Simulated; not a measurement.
# NbRu2C3: a trial structure relaxed, part 2 of 3

Aim: relax a trial structure of NbRu2C3 and see where it ends.

DFT PBE, scalar-relativistic, plane waves, PAW. Earlier steps stand in the parts before.

## (4) Coarse relaxation, continued

The end of the coarse run is made exact in the group found at a tolerance of 0.06 Å and reduced to its primitive cell.

File input.yaml:

```yaml
crystal:
  lattice:
    - [5.0690321087, 0.0, 0.0]
    - [-2.5345160544, 4.3899105788, 0.0]
    - [0.0, 0.0, 2.9707588963]
  atoms:
    - { symbol: Nb, position: [0.0, 0.0, 0.0] }
    - { symbol: Ru, position: [0.3333333333, 0.6666666667, 0.0] }
    - { symbol: Ru, position: [0.6666666667, 0.3333333333, 0.0] }
    - { symbol: C, position: [0.5, 0.0, 0.5] }
    - { symbol: C, position: [0.5, 0.5, 0.5] }
    - { symbol: C, position: [0.0, 0.5, 0.5] }
basis:
  ecutwfc: 420
kpoints:
  mp_grid: { grid: [6, 6, 6] }
hamiltonian:
  xc: pbe
scf:
  occupations: { method: gaussian, width: 0.1 }
  lower_state_search: "off"
output:
  forces: true
  stress: true
  eigenvalues: true
relax:
  adjacent_minimum: "off"
  f_tol: 0.04
  max_steps: 70
  cell: { stress_tol: 0.4 }
```

Command:

```bash
$ dft run input.yaml --threads 1 --pin off --max-ram 2560MiB --backend cpu --events-out ev --progress --plain --runs-dir out
```

What it wrote:

```text
Warning: RAYON_NUM_THREADS=1 ignored (pool sized by the plan → 1); use --threads N
Engine: dft, x86_64-unknown-linux-gnu
Pseudopotentials: kind: paw
Pseudopotential: Nb, paw, valence charge 13, recommended cutoff 420 eV (normal), Nb.paw
Pseudopotential: Ru, paw, valence charge 16, recommended cutoff 420 eV (normal), Ru.paw
Pseudopotential: C, paw, valence charge 4, recommended cutoff 420 eV (normal), C.paw
Functional definition: PBE
  parameter kappa = 0.804
  parameter beta = 0.06672455060314922
  exchange = pbe_x(kappa = kappa, mu = beta*pi^2/3)
  correlation = pbe_c(beta = beta)
Crystal: 6 atoms, lattice volume = 66.107 Å³
Basis set: ecut = 420 eV, 1263 PW (Γ), exchange–correlation on 72×72×40 points (8 copies of the dense FFT grid, shifted against one another)
Bands: 35, of which v1, the nominal top of the filled ones, is band 29 counted from 1 (28 counted from 0)
Symmetry: 24 space group operations
Space group: P6/mmm (ITA 191), of the structure as read, at distance tolerance 4.0e-5 Å
k-points: 28 of 216
Non-local potential: Nb, projectors of the file, l = 0: 3, l = 1: 2, l = 2: 2, l = 3: 1
Non-local potential: Ru, projectors of the file, l = 0: 3, l = 1: 2, l = 2: 2, l = 3: 1
Non-local potential: C, projectors of the file, l = 0: 2, l = 1: 2, l = 2: 1
PAW form: soft (Blöchl's): semilocal exchange-correlation on the pseudo side does not see the compensation charge
PAW one-centre angular grid: Nb, 590 points (default); XC on 64 Gauss nodes
PAW one-centre angular grid: Ru, 590 points (default); XC on 64 Gauss nodes
PAW one-centre angular grid: C, 110 points (default); XC on 64 Gauss nodes
Initial density: superposition of atomic densities (neutral atoms: chi_scale 0, normalization atom), corrected by the library's trained network
Initial wavefunctions: pseudopotential atomic-orbital guess
Functional: x = pbe(κ = 0.804, μ = 0.2195149727645171), c = pbe(β = 0.06672455060314922)
SCF iter   1: F=—  HF=-17055.874791 eV  |F-HF|=—  |Δ(HF+E_count)|=         —  Δρ=1.46e-2  dr2=1.07e-1  ethr=1.77e-3  ⟨swp⟩=5.0  Hψ=3391  notcnv=0
preconditioner: auto → Kerker (q_TF=auto, 2.662 Å⁻¹)  [metal: Δε(μ)=0.088 eV  Ē_g=6.894 eV  σ=0.100 eV  W_gap=0.46  n_scr=26 (ndim 8)  ℏωp=26.2 eV  f_vac=0.000  D(μ)=3.01/eV (n_scr^D=32)]
SCF iter   2: F=—  HF=-17055.865636 eV  |F-HF|=—  |Δ(HF+E_count)|=   9.15e-3  Δρ=8.33e-3  dr2=3.39e-2  ethr=1.88e-4  ⟨swp⟩=1.0  Hψ=1204  notcnv=0
preconditioner: auto → Resta (q_TF=auto, 2.662 Å⁻¹)  ε∞=15.5  [insulator: Δε(μ)=0.105 eV  Ē_g=6.898 eV  σ=0.100 eV  W_gap=0.54  n_scr=26 (ndim 8)  ℏωp=26.2 eV  f_vac=0.000  D(μ)=2.94/eV (n_scr^D=26)  ε∞_Penn≈15.5]
SCF iter   3: F=—  HF=-17055.861190 eV  |F-HF|=—  |Δ(HF+E_count)|=   4.45e-3  Δρ=9.49e-4  dr2=4.79e-4  ethr=5.94e-5  ⟨swp⟩=2.2  Hψ=1339  notcnv=0
SCF iter   4: F=—  HF=-17055.861146 eV  |F-HF|=—  |Δ(HF+E_count)|=   4.38e-5  Δρ=2.01e-4  dr2=2.16e-5  ethr=8.40e-7  ⟨swp⟩=2.1  Hψ=1734  notcnv=0
SCF iter   5: F=—  HF=-17055.861179 eV  |F-HF|=—  |Δ(HF+E_count)|=   3.23e-5  Δρ=5.44e-5  dr2=1.48e-6  ethr=3.79e-8  ⟨swp⟩=2.1  Hψ=1369  notcnv=0
SCF iter   6: F=—  HF=-17055.861179 eV  |F-HF|=—  |Δ(HF+E_count)|=   1.51e-9  Δρ=1.54e-5  dr2=1.71e-7  ethr=2.60e-9  ⟨swp⟩=2.0  Hψ=1350  notcnv=0
SCF iter   7: F=-17055.861179 eV  HF=-17055.861179 eV  |F-HF|=1.36e-9  |Δ(HF+E_count)|=   3.13e-9  Δρ=2.80e-6  dr2=5.53e-9  ethr=1.75e-10  ⟨swp⟩=8.0  Hψ=3776  notcnv=0
SCF 1 converged in 7 iterations: F = -17055.861179 eV  dr2 = 5.53e-9
relax step   1: F+E_penalty+E_count = -17055.86117861 eV  Δ(F+E_penalty+E_count) = +0.000e0 eV  max|allowed force component| = 1.619e-17 eV/Å  Δτ_max = 0.0000 Å  P = -0.178 GPa  Ω = 66.107 Å³  (7 SCF iters, dr2 threshold 1.00e-7 eV, accepted)
Crystal: 6 atoms, lattice volume = 66.469 Å³
Basis set: ecut = 420 eV, 1287 PW (Γ), exchange–correlation on 72×72×40 points (8 copies of the dense FFT grid, shifted against one another)
Initial density: handed on by an earlier stage of this run
Initial wavefunctions: those handed on with the density
iter 1 solved again at ethr=2.12e-5 eV; its pass at ethr=3.10e-3 eV (dr2=1.21e-2 eV) is discarded
SCF iter   1: F=—  HF=-17055.869555 eV  |F-HF|=—  |Δ(HF+E_count)|=         —  Δρ=3.32e-3  dr2=1.11e-2  ethr=2.12e-5  ⟨swp⟩=2.0  Hψ=4893  notcnv=0
preconditioner: auto → Kerker (q_TF=auto, 2.659 Å⁻¹)  [metal: Δε(μ)=0.065 eV  Ē_g=6.882 eV  σ=0.100 eV  W_gap=0.34  n_scr=26 (ndim 8)  ℏωp=26.2 eV  f_vac=0.000  D(μ)=3.21/eV (n_scr^D=32)]
SCF iter   2: F=—  HF=-17055.868504 eV  |F-HF|=—  |Δ(HF+E_count)|=   1.05e-3  Δρ=1.73e-3  dr2=3.25e-3  ethr=1.96e-5  ⟨swp⟩=1.0  Hψ=980  notcnv=0
SCF iter   3: F=—  HF=-17055.867940 eV  |F-HF|=—  |Δ(HF+E_count)|=   5.65e-4  Δρ=3.54e-4  dr2=1.49e-4  ethr=5.70e-6  ⟨swp⟩=1.6  Hψ=997  notcnv=0
SCF iter   4: F=—  HF=-17055.867949 eV  |F-HF|=—  |Δ(HF+E_count)|=   8.90e-6  Δρ=1.10e-4  dr2=6.53e-6  ethr=2.62e-7  ⟨swp⟩=2.0  Hψ=1261  notcnv=0
iter 5 did not close the SCF: its close was put off for the readings that it lacked (scf_convergence_deferred on its scf_iter line)
SCF iter   5: F=-17055.867948 eV  HF=-17055.867948 eV  |F-HF|=1.02e-8  |Δ(HF+E_count)|=   1.03e-6  Δρ=2.12e-5  dr2=1.84e-7  ethr=1.15e-8  ⟨swp⟩=2.1  Hψ=1559  notcnv=0
SCF iter   6: F=-17055.867948 eV  HF=-17055.867948 eV  |F-HF|=1.46e-9  |Δ(HF+E_count)|=   3.84e-8  Δρ=4.02e-6  dr2=9.46e-9  ethr=3.23e-10  ⟨swp⟩=2.3  Hψ=3619  notcnv=0
SCF 2 converged in 6 iterations: F = -17055.867948 eV  dr2 = 9.46e-9
relax step   2: F+E_penalty+E_count = -17055.86794774 eV  Δ(F+E_penalty+E_count) = -6.769e-3 eV  max|allowed force component| = 1.272e-17 eV/Å  Δτ_max = 0.0000 Å  P = -0.963 GPa  Ω = 66.469 Å³  energy of the carried Pulay correction = -4.464e-4 eV  (6 SCF iters, dr2 threshold 6.00e-7 eV, accepted)
Crystal: 6 atoms, lattice volume = 66.013 Å³
iter 1 solved again at ethr=9.05e-6 eV; its pass at ethr=3.10e-3 eV (dr2=5.16e-3 eV) is discarded
SCF iter   1: F=—  HF=-17055.869288 eV  |F-HF|=—  |Δ(HF+E_count)|=         —  Δρ=2.14e-3  dr2=4.50e-3  ethr=9.05e-6  ⟨swp⟩=2.0  Hψ=3960  notcnv=0
preconditioner: auto → Kerker (q_TF=auto, 2.662 Å⁻¹)  [metal: Δε(μ)=0.056 eV  Ē_g=6.936 eV  σ=0.100 eV  W_gap=0.30  n_scr=26 (ndim 8)  ℏωp=26.3 eV  f_vac=0.000  D(μ)=3.12/eV (n_scr^D=32)]
SCF iter   2: F=—  HF=-17055.868733 eV  |F-HF|=—  |Δ(HF+E_count)|=   5.56e-4  Δρ=7.87e-4  dr2=6.27e-4  ethr=7.90e-6  ⟨swp⟩=1.6  Hψ=1051  notcnv=0
SCF iter   3: F=—  HF=-17055.868628 eV  |F-HF|=—  |Δ(HF+E_count)|=   1.05e-4  Δρ=1.55e-4  dr2=1.77e-5  ethr=1.10e-6  ⟨swp⟩=2.1  Hψ=1215  notcnv=0
SCF iter   4: F=—  HF=-17055.868678 eV  |F-HF|=—  |Δ(HF+E_count)|=   4.99e-5  Δρ=2.59e-5  dr2=4.42e-7  ethr=3.11e-8  ⟨swp⟩=2.4  Hψ=1500  notcnv=0
iter 5 did not close the SCF: its close was put off for the readings that it lacked (scf_convergence_deferred on its scf_iter line)
SCF iter   5: F=-17055.868678 eV  HF=-17055.868678 eV  |F-HF|=8.93e-8  |Δ(HF+E_count)|=   5.92e-8  Δρ=1.06e-5  dr2=1.07e-7  ethr=7.75e-10  ⟨swp⟩=2.0  Hψ=1514  notcnv=0
SCF iter   6: F=-17055.868678 eV  HF=-17055.868678 eV  |F-HF|=2.13e-9  |Δ(HF+E_count)|=   1.58e-8  Δρ=1.81e-6  dr2=3.14e-9  ethr=1.87e-10  ⟨swp⟩=2.1  Hψ=3113  notcnv=0
SCF 3 converged in 6 iterations: F = -17055.868678 eV  dr2 = 3.14e-9
relax step   3: F+E_penalty+E_count = -17055.86867783 eV  Δ(F+E_penalty+E_count) = -7.301e-4 eV  max|allowed force component| = 5.397e-18 eV/Å  Δτ_max = 0.0000 Å  P = +0.996 GPa  Ω = 66.013 Å³  energy of the carried Pulay correction = +3.538e-4 eV  (6 SCF iters, dr2 threshold 6.00e-7 eV, rejected (line search))
Crystal: 6 atoms, lattice volume = 66.236 Å³
iter 1 solved again at ethr=2.96e-6 eV; its pass at ethr=3.10e-3 eV (dr2=1.69e-3 eV) is discarded
SCF iter   1: F=—  HF=-17055.869221 eV  |F-HF|=—  |Δ(HF+E_count)|=         —  Δρ=1.24e-3  dr2=1.57e-3  ethr=2.96e-6  ⟨swp⟩=2.6  Hψ=4410  notcnv=0
preconditioner: auto → Kerker (q_TF=auto, 2.661 Å⁻¹)  [metal: Δε(μ)=0.014 eV  Ē_g=6.912 eV  σ=0.100 eV  W_gap=0.08  n_scr=26 (ndim 8)  ℏωp=26.2 eV  f_vac=0.000  D(μ)=3.07/eV (n_scr^D=32)]
SCF iter   2: F=—  HF=-17055.869042 eV  |F-HF|=—  |Δ(HF+E_count)|=   1.80e-4  Δρ=4.33e-4  dr2=2.07e-4  ethr=2.75e-6  ⟨swp⟩=1.7  Hψ=1060  notcnv=0
SCF iter   3: F=—  HF=-17055.869003 eV  |F-HF|=—  |Δ(HF+E_count)|=   3.83e-5  Δρ=1.11e-4  dr2=1.37e-5  ethr=3.63e-7  ⟨swp⟩=1.7  Hψ=1060  notcnv=0
SCF iter   4: F=—  HF=-17055.869050 eV  |F-HF|=—  |Δ(HF+E_count)|=   4.62e-5  Δρ=3.32e-5  dr2=7.73e-7  ethr=2.39e-8  ⟨swp⟩=2.1  Hψ=1284  notcnv=0
SCF iter   5: F=—  HF=-17055.869049 eV  |F-HF|=—  |Δ(HF+E_count)|=   4.18e-7  Δρ=7.27e-6  dr2=5.37e-8  ethr=1.36e-9  ⟨swp⟩=2.0  Hψ=1667  notcnv=0
SCF iter   6: F=-17055.869049 eV  HF=-17055.869049 eV  |F-HF|=1.76e-9  |Δ(HF+E_count)|=   7.61e-9  Δρ=1.84e-6  dr2=2.47e-9  ethr=6.74e-12  ⟨swp⟩=3.3  Hψ=3690  notcnv=0
SCF 4 converged in 6 iterations: F = -17055.869049 eV  dr2 = 2.47e-9
relax step   4: F+E_penalty+E_count = -17055.86904911 eV  Δ(F+E_penalty+E_count) = -1.101e-3 eV  max|allowed force component| = 1.831e-17 eV/Å  Δτ_max = 0.0000 Å  P = -0.007 GPa  Ω = 66.236 Å³  energy of the carried Pulay correction = -4.642e-5 eV  (6 SCF iters, accepted)
Initial wavefunctions: pseudopotential atomic-orbital guess (no wavefunctions were taken with the density)
iter 1 solved again at ethr=1.82e-7 eV; its pass at ethr=3.10e-3 eV (dr2=1.04e-4 eV) is discarded
SCF iter   1: F=—  HF=-17055.869174 eV  |F-HF|=—  |Δ(HF+E_count)|=         —  Δρ=5.56e-5  dr2=2.27e-7  ethr=1.82e-7  ⟨swp⟩=3.0  Hψ=5975  notcnv=0
preconditioner: auto → Kerker (q_TF=auto, 2.661 Å⁻¹)  [metal: Δε(μ)=0.010 eV  Ē_g=6.911 eV  σ=0.100 eV  W_gap=0.05  n_scr=26 (ndim 8)  ℏωp=26.2 eV  f_vac=0.000  D(μ)=3.09/eV (n_scr^D=32)]
SCF iter   2: F=—  HF=-17055.869223 eV  |F-HF|=—  |Δ(HF+E_count)|=   4.97e-5  Δρ=2.85e-5  dr2=5.59e-8  ethr=3.98e-10  ⟨swp⟩=2.1  Hψ=1710  notcnv=0
iter 3 did not close the SCF: its close was put off for the readings that it lacked (scf_convergence_deferred on its scf_iter line)
SCF iter   3: F=-17055.869224 eV  HF=-17055.869224 eV  |F-HF|=1.94e-9  |Δ(HF+E_count)|=   4.06e-7  Δρ=2.53e-6  dr2=9.68e-10  ethr=9.81e-11  ⟨swp⟩=2.0  Hψ=1444  notcnv=0
iter 4 did not close the SCF: its close was put off for the readings that it lacked (scf_convergence_deferred on its scf_iter line)
SCF iter   4: F=-17055.869224 eV  HF=-17055.869224 eV  |F-HF|=1.82e-11  |Δ(HF+E_count)|=   2.21e-9  Δρ=4.32e-7  dr2=5.17e-11  ethr=1.70e-12  ⟨swp⟩=2.0  Hψ=1713  notcnv=0
iter 5 did not close the SCF: its close was put off for the readings that it lacked (scf_convergence_deferred on its scf_iter line)
SCF iter   5: F=-17055.869224 eV  HF=-17055.869224 eV  |F-HF|=0.00e0  |Δ(HF+E_count)|=  2.55e-11  Δρ=8.35e-8  dr2=6.19e-12  ethr=1.00e-12  ⟨swp⟩=1.0  Hψ=980  notcnv=0
iter 6 did not close the SCF: its close was put off for the readings that it lacked (scf_convergence_deferred on its scf_iter line)
SCF iter   6: F=-17055.869224 eV  HF=-17055.869224 eV  |F-HF|=3.64e-12  |Δ(HF+E_count)|=  7.28e-12  Δρ=2.52e-8  dr2=6.34e-13  ethr=1.00e-12  ⟨swp⟩=1.0  Hψ=980  notcnv=0
SCF iter   7: F=-17055.869224 eV  HF=-17055.869224 eV  |F-HF|=0.00e0  |Δ(HF+E_count)|=  3.64e-12  Δρ=4.64e-9  dr2=1.12e-14  ethr=1.00e-12  ⟨swp⟩=1.2  Hψ=2079  notcnv=0
SCF 5 converged in 7 iterations: F = -17055.869224 eV  dr2 = 1.12e-14
relax step   5: F+E_penalty+E_count = -17055.86922367 eV  Δ(F+E_penalty+E_count) = -1.746e-4 eV  max|allowed force component| = 1.947e-17 eV/Å  Δτ_max = 0.0000 Å  P = -0.002 GPa  Ω = 66.236 Å³  stress off target by 2.36e-2 GPa  SCF on the basis re-selected at this cell (its energy is not comparable with the rows above)  (7 SCF iters)
basis re-selected at this cell: Δ(F+E_penalty+E_count) = -1.746e-4 eV, ΔP = +0.005 GPa vs the last step (what re-selecting the basis moved, of the pressure what is left beyond the Pulay correction that the steps carried, after the strain that the cell walked since its last selection, with what the two solves' SCF thresholds leave and, on support functions, any second-order correction that the steps lacked; it is no measure of the basis error at this ecutwfc). This SCF's stress stands 2.36e-2 GPa from its target on what of the cell is left free (relax.cell.stress_tol is 4.00e-1 GPa) and its largest allowed force component is 1.95e-17 eV/Å (relax.f_tol is 4.00e-2 eV/Å): within both
SCF converged after 7 iterations
Free energy (F): -17055.869224 eV
Harris-Foulkes:  -17055.869224 eV  (|F-HF|=0.00e0)
Internal energy: -17055.853758 eV  (E = F + TS)
E sigma→0 (E₀):  -17055.861491 eV
Entropy (-TS):   -0.015466 eV (-2.578 meV/atom)
Fermi energy:    18.486224 eV
--- Per-component energies (eV) ---
  E_band       = -243.229271
  E_kinetic    = 1678.237840
  E_local      = -4132.404386  (includes V_loc(G=0)·N_el)
  E_nonlocal   = 887.352189
  E_hartree    = 1378.416244
  E_xc         = -697.879978
  E_vxc        = -866.502873  (∫ρ·V_xc dr)
  E_paw        = -10289.917138  (= ΣΔE_a)
  E_vpaw       = -566.744092  (= ΣTr[D̂ρ^β])
  E_aug_tail   = -0.000438  (compensation charges beyond the density's cutoff)
  E_ewald      = -5879.658090
  E_smearing   = -0.015466  (= −TS)
  E_closure    = 0.000000  (closes the sum)
  Σ components = -17055.869224   (vs F -17055.869224, Δ=0.00e0)
--- Forces (eV/Å), atoms counted from 1 ---
  atom   1  Nb     0.00000000     0.00000000     0.00000000
  atom   2  Ru    -0.00000000     0.00000000    -0.00000000
  atom   3  Ru     0.00000000    -0.00000000     0.00000000
  atom   4  C      0.00000000     0.00000000     0.00000000
  atom   5  C     -0.00000000     0.00000000     0.00000000
  atom   6  C     -0.00000000     0.00000000     0.00000000
  max |Σ_I F_I| component: 3.47e-18 eV/Å
--- Stress (GPa, compression-positive) ---
        0.009189       0.000000       0.000000
        0.000000       0.009189       0.000000
        0.000000       0.000000      -0.023636
  P = ⅓ Tr σ = -0.0018 GPa (-0.018 kbar)
--- Band table (eV; the first three rows and the last of 28) ---
  k-point 0: bands = ["-55.1553", "-55.1255", "-37.1651", "-25.2736", "-25.2243", "-25.2124", "-25.2124", "-25.0367", "-25.0367", "-13.2527", "-13.2527", "-12.7610", "3.8880", "7.8651", "7.8651", "9.4403", "12.3736", "12.3736", "12.8881", "12.8881", "13.0040", "15.9143", "16.0988", "16.0988", "16.4244", "16.4244", "16.9893", "16.9893", "17.2659", "19.1639", "19.2607", "19.6427", "19.6427", "20.4414", "20.4414"]
  k-point 1: bands = ["-55.1499", "-55.1201", "-37.1469", "-25.3459", "-25.2951", "-25.2038", "-25.2038", "-25.0283", "-25.0283", "-13.2328", "-13.2328", "-12.9392", "4.3938", "7.6593", "7.6593", "10.1890", "12.1824", "12.1824", "12.7176", "12.7176", "12.8409", "14.8781", "14.8781", "16.4787", "16.4944", "16.4944", "17.3624", "18.7229", "18.7229", "19.1220", "19.4549", "19.8970", "19.8970", "19.9890", "19.9890"]
  k-point 2: bands = ["-55.1391", "-55.1092", "-37.1102", "-25.4882", "-25.4347", "-25.1865", "-25.1865", "-25.0116", "-25.0116", "-13.2830", "-13.1926", "-13.1926", "5.6581", "7.2493", "7.2493", "11.4497", "11.4497", "11.6408", "12.0782", "12.5765", "12.5765", "14.8259", "14.8259", "17.0757", "17.1276", "17.1276", "17.2196", "17.2196", "18.7436", "19.7341", "19.8890", "20.6107", "20.6107", "21.2895", "21.2895"]
  k-point 27: bands = ["-55.1187", "-55.1187", "-37.0922", "-25.5309", "-25.5309", "-25.1933", "-25.0911", "-25.0911", "-24.9845", "-13.4495", "-13.1738", "-13.1738", "6.6572", "6.6572", "6.7282", "11.6969", "11.6969", "12.3673", "12.6183", "12.6183", "12.7111", "15.5159", "15.7029", "16.6536", "16.6536", "16.6808", "16.6808", "17.4943", "17.8824", "17.8824", "19.6139", "19.6139", "19.7338", "19.7338", "21.0892"]
--- Relaxed structure (4 steps of the walk, 3 accepted, 1 SCFs on fresh bases) ---
  F+E_penalty+E_count = -17055.86922367 eV   max|allowed force component| = 1.947e-17 eV/Å   (the final SCF, on the basis selected at the relaxed cell)
  cell:  # Å, volume = 66.2360 Å³
    - [5.100003015754034, 2.9043977322198622e-11, 0.0]
    - [-2.5500015079021696, 4.41673217100572, 0.0]
    - [0.0, 0.0, 2.940509066742976]
  atoms:
    - { symbol: Nb, position: [-1.0102941519999478e-37, 4.646138623033514e-36, 0.0] }
    - { symbol: Ru, position: [0.33333333333333326, 0.6666666666666666, 0.0] }
    - { symbol: Ru, position: [0.6666666666666667, 0.33333333333333326, 0.0] }
    - { symbol: C, position: [0.49999999999999994, -4.0389678347315804e-28, 0.5] }
    - { symbol: C, position: [0.5, 0.5, 0.5] }
    - { symbol: C, position: [0.0, 0.5, 0.5] }
```

It took 14 s on 1 thread of AMD EPYC 7B13 (Zen 3), shared host; peak memory 0.44 GiB.

The steps of the relaxation:

```csv
step,energy from step 1 (eV/cell),largest force component (eV/Å),pressure (GPa),volume (Å³)
1,0.0000,0.0000,-0.18,66.11
2,-0.0068,0.0000,-0.96,66.47
3,-0.0075,0.0000,1.00,66.01
4,-0.0079,0.0000,-0.01,66.24
5,-0.0080,0.0000,0.00,66.24
```

Step 1 is the start. Step 5 repeats the geometry before it on a plane-wave basis chosen anew for that cell, so its energy need not be comparable with the rows above. Step 3 was tried and not accepted.

|  | before | after | change |
| --- | --- | --- | --- |
| a (Å) | 5.069 | 5.100 | +0.6 % |
| b (Å) | 5.069 | 5.100 | +0.6 % |
| c (Å) | 2.971 | 2.941 | -1.0 % |
| volume (Å³/atom) | 11.02 | 11.04 | +0.2 % |
| shortest distance (Å) | 2.085 | 2.081 | -0.2 % |
| space group (0.01 Å) | P6/mmm | P6/mmm | same |

Forces and stress were held to the start's 24 operations: a distortion of lower symmetry was not tested.

## (5) Spin check on a coarse mesh

File input.yaml:

```yaml
crystal:
  lattice:
    - [5.1000030158, 0.0, 0.0]
    - [-2.5500015079, 4.416732171, 0.0]
    - [0.0, 0.0, 2.9405090667]
  atoms:
    - { symbol: Nb, position: [0.0, 0.0, 0.0], spin: 1.0 }
    - { symbol: Ru, position: [0.3333333333, 0.6666666667, 0.0], spin: 1.0 }
    - { symbol: Ru, position: [0.6666666667, 0.3333333333, 0.0], spin: 1.0 }
    - { symbol: C, position: [0.5, 0.0, 0.5] }
    - { symbol: C, position: [0.5, 0.5, 0.5] }
    - { symbol: C, position: [0.0, 0.5, 0.5] }
basis:
  ecutwfc: 420
kpoints:
  mp_grid: { grid: [6, 6, 6] }
hamiltonian:
  xc: pbe
scf:
  occupations: { method: gaussian, width: 0.1 }
  lower_state_search: "off"
output:
  forces: true
  stress: true
  eigenvalues: true
  populations: true
magnetization:
  spin_polarized: true
```

Command:

```bash
$ dft run input.yaml --threads 1 --pin off --max-ram 2560MiB --backend cpu --events-out ev --progress --plain --runs-dir out
```

What it wrote, cut to the lines that bear on the results:

```text
[...]
SCF converged after 15 iterations
Magnetization: 0.0000 μB (28.5000 up, 28.5000 down)
Absolute magnetization: 0.0000 μB (∫|ρ↑−ρ↓|, with the PAW one-centre terms)
Spin contamination: 0.0000 ħ² per cell (⟨S²⟩ above its minimum at these occupations)
[...]
        0.000000       0.000000      -0.023643
  P = ⅓ Tr σ = -0.0018 GPa (-0.018 kbar)
--- Band table (eV; the first three rows and the last of 56) ---
[...]
--- Löwdin populations: 6 sites ---
  site symbol       q [e]    m [muB]
     0     Nb     12.5092     0.0000
     1     Ru     15.3807    -0.0000
     2     Ru     15.3807    -0.0000
     3      C      4.5039    -0.0000
     4      C      4.5039    -0.0000
     5      C      4.5039    -0.0000
  spilling = 0.003818 (of n_electrons = 57.000000)
```

Run time: 9.7 s. Hardware: 1 thread of AMD EPYC 7B13 (Zen 3), shared host; peak memory 0.47 GiB.

Site by site:

```csv
atom,Löwdin electrons
Nb1,12.51
Ru2,15.38
Ru3,15.38
C4,4.50
C5,4.50
C6,4.50
```

The Löwdin counts miss 0.22 of the 57 electrons, which the atomic orbitals do not span, so they are no charges.

The same cell is solved with trial moments on Nb and Ru. The largest site moment that stays is 0.00 μB and the cell's total 0.00 μB. The workflow keeps spin only above 0.25 μB on a site, so the next run goes without spin.

(Part 2 of 3 ends here.)
